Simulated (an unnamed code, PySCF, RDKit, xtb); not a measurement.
# Isomers of C4H6O2S2, a sample narrowed down, part 3 of 3

A sample of isomers of C4H6O2S2 is drawn. Aim: find which of them has the lowest free energy at 298.15 K, then its properties. The sample is small against all isomers, and the most stable one of this formula need not be in it.

xtb, the unnamed code and PySCF; isolated molecules. Earlier steps stand in the parts before.

## Step 16: The cation at the same geometry (PBE0/def2-SVPD)

input.yaml reads:

```yaml
crystal:
  periodic: [false, false, false]
  atoms:
    - {symbol: C, position_ang: [-0.184898, 3.816899, -2.430658]}
    - {symbol: C, position_ang: [-0.456672, 3.014820, -1.386465]}
    - {symbol: C, position_ang: [1.240576, 2.830583, 0.253938]}
    - {symbol: C, position_ang: [0.659485, -0.454043, -1.417651]}
    - {symbol: O, position_ang: [-0.005035, 3.282007, -0.101668]}
    - {symbol: O, position_ang: [2.054446, 2.324022, -0.475791]}
    - {symbol: S, position_ang: [-1.574191, 1.624991, -1.529112]}
    - {symbol: S, position_ang: [-0.679518, 0.167141, -0.342347]}
    - {symbol: H, position_ang: [0.388135, 4.744057, -2.285495]}
    - {symbol: H, position_ang: [-0.556840, 3.566489, -3.433168]}
    - {symbol: H, position_ang: [1.372519, 3.046523, 1.342538]}
    - {symbol: H, position_ang: [1.412498, 0.341800, -1.578195]}
    - {symbol: H, position_ang: [1.123269, -1.292414, -0.858722]}
    - {symbol: H, position_ang: [0.253315, -0.829531, -2.375678]}
basis:
  gaussian:
    orbitals: def2-SVPD
hamiltonian:
  xc: {name: PBE0}
total_charge: 1
magnetization:
  spin_polarized: true
  initial_magnetization: 1
```

Started as:

```console
dft run input.yaml --threads 4 --pin off --max-ram 7830MiB --events-out events.jsonl --progress --plain --runs-dir runs
```

Log (excerpt; [...] marks lines left out):

```text
Warning: RAYON_NUM_THREADS=4 ignored (pool sized by the plan → 4); use --threads N
Functional definition: PBE0
  name "PBE0"
[...]
1980 factors; their error is unknown
[...]
mean field -29972.00348589 eV, -1101.4508123527 hartree, gradient 2.7e-5 eV, S^2 0.763993; 2 other end points of the search recorded, 0 dependent functions left out
reference -29972.00353644 eV, -1101.4508142105 hartree; 39, 38 occupied and 189, 190 virtual orbitals, 1980 factors
Total energy: -29972.00353644 eV, -1101.4508142105 hartree
```

Run time: 18 s. Hardware: 4 threads of Arm Neoverse V1, shared host; peak memory 1.2 GiB.

Difference from the parent: 8.76 eV.

## Step 17: The anion at the same geometry (PBE0/def2-SVPD)

input.yaml: that of step 16 with these lines changed.

```diff
@@ -20,5 +20,2 @@
     orbitals: def2-SVPD
-hamiltonian:
-  xc: {name: PBE0}
-total_charge: 1
 magnetization:
@@ -26 +23,6 @@
   initial_magnetization: 1
+scf:
+  lower_state_search: "off"
+hamiltonian:
+  xc: pbe0
+total_charge: -1
```

Started as:

```console
dft run input.yaml --threads 4 --pin off --max-ram 7830MiB --events-out events.jsonl --progress --plain --runs-dir runs
```

Log (excerpt; [...] marks lines left out):

```text
Warning: RAYON_NUM_THREADS=4 ignored (pool sized by the plan → 4); use --threads N
[... 2 set-up lines as earlier in the session ...]
[...]
1980 factors; their error is unknown
[...]
mean field -29980.41253809 eV, -1101.7598393214 hartree, gradient 5.2e-6 eV, S^2 0.757118; 0 other end points of the search recorded, 0 dependent functions left out
reference -29980.41258597 eV, -1101.7598410808 hartree; 40, 39 occupied and 188, 189 virtual orbitals, 1980 factors
Total energy: -29980.41258597 eV, -1101.7598410808 hartree
Checks for a lower state left out: stability, starts, cluster_reference, orbital_swaps, neighbouring_geometries, increment
```

It took 9.3 s on 4 threads of Arm Neoverse V1, shared host; peak memory 1 GiB.

Parent less the species with the added electron: -0.35 eV. The extra electron isn't bound at this geometry, so the number measures the basis, not the molecule.

## Step 18: The triplet at the same geometry (PBE0/def2-SVPD)

input.yaml reads:

```yaml
crystal:
  periodic: [false, false, false]
  atoms:
    - symbol: C
      position_ang: [-0.184898, 3.816899, -2.430658]
    - symbol: C
      position_ang: [-0.456672, 3.014820, -1.386465]
    - symbol: C
      position_ang: [1.240576, 2.830583, 0.253938]
    - symbol: C
      position_ang: [0.659485, -0.454043, -1.417651]
    - symbol: O
      position_ang: [-0.005035, 3.282007, -0.101668]
    - symbol: O
      position_ang: [2.054446, 2.324022, -0.475791]
    - symbol: S
      position_ang: [-1.574191, 1.624991, -1.529112]
    - symbol: S
      position_ang: [-0.679518, 0.167141, -0.342347]
    - symbol: H
      position_ang: [0.388135, 4.744057, -2.285495]
    - symbol: H
      position_ang: [-0.556840, 3.566489, -3.433168]
    - symbol: H
      position_ang: [1.372519, 3.046523, 1.342538]
    - symbol: H
      position_ang: [1.412498, 0.341800, -1.578195]
    - symbol: H
      position_ang: [1.123269, -1.292414, -0.858722]
    - symbol: H
      position_ang: [0.253315, -0.829531, -2.375678]
basis:
  gaussian: {orbitals: def2-SVPD}
magnetization: {spin_polarized: true, initial_magnetization: 2}
hamiltonian: {xc: pbe0}
```

Started as:

```console
dft run input.yaml --threads 4 --pin off --max-ram 7830MiB --events-out events.jsonl --progress --plain --runs-dir runs
```

Log (excerpt; [...] marks lines left out):

```text
Warning: RAYON_NUM_THREADS=4 ignored (pool sized by the plan → 4); use --threads N
[... 2 set-up lines as earlier in the session ...]
[...]
1980 factors; their error is unknown
[...]
mean field -29977.12540710 eV, -1101.6390394855 hartree, gradient 1.8e-5 eV, S^2 2.023679; 4 other end points of the search recorded, 0 dependent functions left out
reference -29977.12545494 eV, -1101.6390412435 hartree; 40, 38 occupied and 188, 190 virtual orbitals, 1980 factors
Total energy: -29977.12545494 eV, -1101.6390412435 hartree
```

It took 40 s on 4 threads of Arm Neoverse V1, shared host; peak memory 1.2 GiB.

It lies 3.64 eV above the singlet.

## Step 19: Outcome

The summary covers parts 1 to 3.

```
                                           quantity                                                                     value
                             lowest structure found                                                     C=C(OC=O)SSC, singlet
                                      next finalist                           CSCC(=S)OC=O, singlet, 0.0 kcal/mol higher in G
          share at equilibrium, among the finalists                                                                    52.0 %
                                             funnel  20 starts, 19 minima at GFN2-xTB, 11 screening runs, 3 relaxed, 3 ranked
                     dipole moment (PBE0/def2-SVPD)                                                                    0.84 D
                       HOMO energy (PBE0/def2-SVPD)                                                                  -6.94 eV
                       LUMO energy (PBE0/def2-SVPD)                                                                  -1.26 eV
                     HOMO–LUMO gap (PBE0/def2-SVPD)                                                                   5.68 eV
              lowest excitation (TD-PBE0/def2-SVPD)                                                       4.30 eV (f = 0.007)
       strongest of the states computed, same level                                                       6.27 eV (f = 0.139)
lowest triplet excitation, same level, Tamm-Dancoff                                                                   3.49 eV
                         vertical ionisation energy                                                                   8.76 eV
                         vertical electron affinity                        -0.35 eV (unbound: the value depends on the basis)
                      vertical triplet less singlet                                                                  +3.64 eV
```

**Reading.** The lowest structure found is `C=C(OC=O)SSC`. Its margin of 0.0 kcal/mol is inside the likely error of CCSD(T)/def2-SVP + MP2/def2-TZVPP - MP2/def2-SVP with harmonic terms (about 1.5 kcal/mol), so the order of the first two is not settled. The thermal terms turn the order: in electronic energy alone `CSCC(=S)OC=O` is lowest. They come from GFN2-xTB, so the order rests on a rough term. With modes this soft, harmonic terms can't settle so small a difference. GFN2-xTB and HF/STO-3G favour the singlet O=C[C@@H]1OCCSS1; r2SCAN-D4/def2-SVP, PBE-D3(BJ)/def2-SVP, HF/def2-SVP and MP2/def2-SVP favour the singlet CSCC(=S)OC=O. 6 minima inside the window were never screened. The search is not exhaustive (a finite list of starts, one conformer a finalist), so a lower isomer can't be ruled out. Only 6 drawn patterns were tried, so whole families of isomers are missing, and the result ranks this sample alone.
